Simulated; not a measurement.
# triplet GeH2O: levels of theory compared

We compute a comparison of 6 runs (U-revPBE/STO-3G, UBHLYP/STO-3G, UPBE0/STO-3G, RPA@PBE/STO-3G, UCCSD/STO-3G, UCCSD(T)/STO-3G) of triplet GeH2O. 

Program for the calculation: unnamed code.

51 further runs of the same task are left out: 3 that didn't finish, 48 set aside as unsound or not needed.

### 1 Starting point

The species is GeH2O (4 atoms), meant as a triplet with charge 0. SMILES of the parent species: `[O]=[GeH2]`. The shape comes from GFN2-xTB, which is rough for such elements, and wasn't checked as a minimum. That shape belongs to the parent species and isn't relaxed for this state.

Bond lengths: O1–Ge2 1.574 Å, Ge2–H3 1.525 Å, Ge2–H4 1.525 Å. Angles: O1–Ge2–H3 124.2°, O1–Ge2–H4 124.2°, H3–Ge2–H4 111.5°.

### 2 A single-point energy at U-revPBE/STO-3G (run 1)

The input, molecule.yaml:

```yaml
crystal:
  periodic: [false, false, false]
  atoms:
    - {symbol: O, position_ang: [-0.057340, -0.939430, 1.305970]}
    - {symbol: Ge, position_ang: [-0.001210, -0.020580, 0.028630]}
    - {symbol: H, position_ang: [-1.112200, 0.070350, -1.011580]}
    - {symbol: H, position_ang: [1.170750, 0.889670, -0.323020]}
basis:
  gaussian:
    orbitals: STO-3G
accuracy: high
magnetization:
  spin_polarized: true
  initial_magnetization: 2
hamiltonian:
  xc: {name: revPBE}
```

The run is started by

```bash
$ dft run molecule.yaml --threads 1 --pin off --max-ram 2610MiB --events-out events.jsonl --progress --plain --runs-dir runs
```

Log:

```text
Warning: RAYON_NUM_THREADS=1 ignored (pool sized by the plan → 1); use --threads N
Functional definition: revPBE
  name "revPBE"
  parameter kappa = 1.245
  parameter beta = 0.06672455060314922
  exchange = pbe_x(kappa = kappa, mu = beta*pi^2/3)
  correlation = pbe_c(beta = beta)
361 factors; integrals over basis functions are off by at most 2.1e-8 eV
mean field evaluation 1: about -57738.4601 eV, gradient 1.9e2 eV
mean field evaluation 2: about -57702.6340 eV, gradient 1.2e2 eV
mean field evaluation 4: about -57827.7805 eV, gradient 1.1e2 eV
mean field evaluation 8: about -57835.6671 eV, gradient 5.7e1 eV
mean field evaluation 16: about -57908.8298 eV, gradient 1.8e-4 eV
mean field -57908.82979939 eV, -2128.1102431129 hartree, gradient 1.0e-8 eV, S^2 2.001400; 1 other end points of the search recorded, 0 dependent functions left out
reference -57908.82980132 eV, -2128.1102431839 hartree; 22, 20 occupied and 3, 5 virtual orbitals, 361 factors
Total energy: -57908.82980132 eV, -2128.1102431839 hartree
```

It took 2.6 s on 1 thread of Arm Neoverse V1, shared host; peak memory 0.12 GiB.

### 3 The energy at UBHLYP/STO-3G (run 2)

The input, job.yaml:

```yaml
basis:
  gaussian:
    orbitals: STO-3G
crystal:
  periodic: [false, false, false]
  atoms:
    - symbol: O
      position_ang: [-0.057340, -0.939430, 1.305970]
    - symbol: Ge
      position_ang: [-0.001210, -0.020580, 0.028630]
    - symbol: H
      position_ang: [-1.112200, 0.070350, -1.011580]
    - symbol: H
      position_ang: [1.170750, 0.889670, -0.323020]
magnetization:
  spin_polarized: true
  initial_magnetization: 2
hamiltonian:
  xc: {name: BHLYP}
accuracy: high
```

The run is started by

```bash
$ dft run job.yaml --threads 1 --pin off --max-ram 2610MiB --events-out events.jsonl --progress --plain --runs-dir runs
```

Log:

```text
Warning: RAYON_NUM_THREADS=1 ignored (pool sized by the plan → 1); use --threads N
Functional definition: BHLYP
  name "BHLYP"
  parameter a = 0.5
  exchange = (1 - a)*b88_x + a*exact_x
  correlation = lyp_c
361 factors; integrals over basis functions are off by at most 2.1e-8 eV
mean field evaluation 1: about -57908.9473 eV, gradient 2.7e1 eV
mean field evaluation 2: about -57905.8681 eV, gradient 3.6e1 eV
mean field evaluation 4: about -57914.5607 eV, gradient 2.3e0 eV
mean field evaluation 8: about -57914.6830 eV, gradient 7.8e-2 eV
mean field evaluation 16: about -57914.6830 eV, gradient 9.5e-5 eV
mean field -57914.68304288 eV, -2128.3253458438 hartree, gradient 4.4e-8 eV, S^2 2.003155; 2 other end points of the search recorded, 0 dependent functions left out
reference -57914.68305879 eV, -2128.3253464284 hartree; 22, 20 occupied and 3, 5 virtual orbitals, 361 factors
Total energy: -57914.68305879 eV, -2128.3253464284 hartree
```

It took 2.4 s on 1 thread of Arm Neoverse V1, shared host; peak memory 0.12 GiB.

Runs 3 to 5 aren't shown in full; the table further down has their settings and results.

### 4 The energy at UCCSD(T)/STO-3G (run 6)

The input, molecule.yaml:

```yaml
basis:
  gaussian:
    orbitals: STO-3G
crystal:
  periodic: [false, false, false]
  atoms:
    - {symbol: O, position_ang: [-0.057340, -0.939430, 1.305970]}
    - {symbol: Ge, position_ang: [-0.001210, -0.020580, 0.028630]}
    - {symbol: H, position_ang: [-1.112200, 0.070350, -1.011580]}
    - {symbol: H, position_ang: [1.170750, 0.889670, -0.323020]}
magnetization:
  spin_polarized: true
  initial_magnetization: 2
correlation:
  method: ccsd_t
  frozen_orbitals: {Ge: 9, H: 0, O: 1}
accuracy: high
scf:
  omitted_lower_state_checks: [cluster_reference, increment]
```

The run is started by

```bash
$ dft run molecule.yaml --threads 1 --pin off --max-ram 2610MiB --events-out events.jsonl --progress --plain --runs-dir runs
```

Log (excerpt; [...] marks lines left out):

```text
Warning: RAYON_NUM_THREADS=1 ignored (pool sized by the plan → 1); use --threads N
Functional definition: HF
  name "HF"
[...]
361 factors; integrals over basis functions are off by at most 2.1e-8 eV
[...]
mean field -57868.78803965 eV, -2126.6387355838 hartree, gradient 2.2e-8 eV, S^2 2.009253; 5 other end points of the search recorded, 0 dependent functions left out
10 core orbitals not correlated: weight in the atoms' cores, before any rotation towards them, 1.000 or more for the frozen orbitals, at most 0.000 for the correlated occupied ones
reference -57868.78803965 eV, -2126.6387355838 hartree; 12, 10 occupied and 3, 5 virtual orbitals, 361 factors
second order -1.29040113 eV of doubles, -0.00000000 eV of singles
cycle   1  -1.61678471 eV  change   -3.3e-1 eV  update   6.6e-2
[...]
cycle  26  -1.92544285 eV  change    1.3e-9 eV  update   2.2e-9
perturbative correction -0.05910611 eV, -0.0021721094 hartree
Total energy: -57870.77258861 eV, -2126.7116664128 hartree
Checks for a lower state left out: cluster_reference, increment
```

Wall time 0.62 s (1 thread of Arm Neoverse V1, shared host).

### 5 Overview of the runs

| run | level | frozen core orbitals | energy (Eh) | ⟨S²⟩ | wall time |
| --- | --- | --- | --- | --- | --- |
| 1 | U-revPBE/STO-3G | – | -2128.110243 | 2.001 | 2.6 s |
| 2 | UBHLYP/STO-3G | – | -2128.325346 | 2.003 | 2.4 s |
| 3 | UPBE0/STO-3G | – | -2128.010618 | 2.003 | 2.2 s |
| 4 | RPA@PBE/STO-3G | 10 | -2126.753993 | 2.001 | 4.8 s |
| 5 | UCCSD/STO-3G | 10 | -2126.709494 | 2.009 | 0.6 s |
| 6 | UCCSD(T)/STO-3G | 10 | -2126.711666 | 2.009 | 0.62 s |

### 6 Summary of results

| quantity | value |
| --- | --- |
| run 6: total energy | -2126.71167 Eh |
| run 6: correlation energy (10 core orbitals frozen) | -72.9 mEh |
| run 6: (T) correction | -2.17 mEh |
| run 6: ⟨S²⟩ of the reference determinant | 2.009 |
| run 6: T1 diagnostic | 0.017 |

What this shows: Totals of different functionals can't be ranked against each other. In runs 1, 2, 3, 4, 5, 6 the basis is minimal, so the values are rough. All runs together took 13 s, the longest 4.8 s.
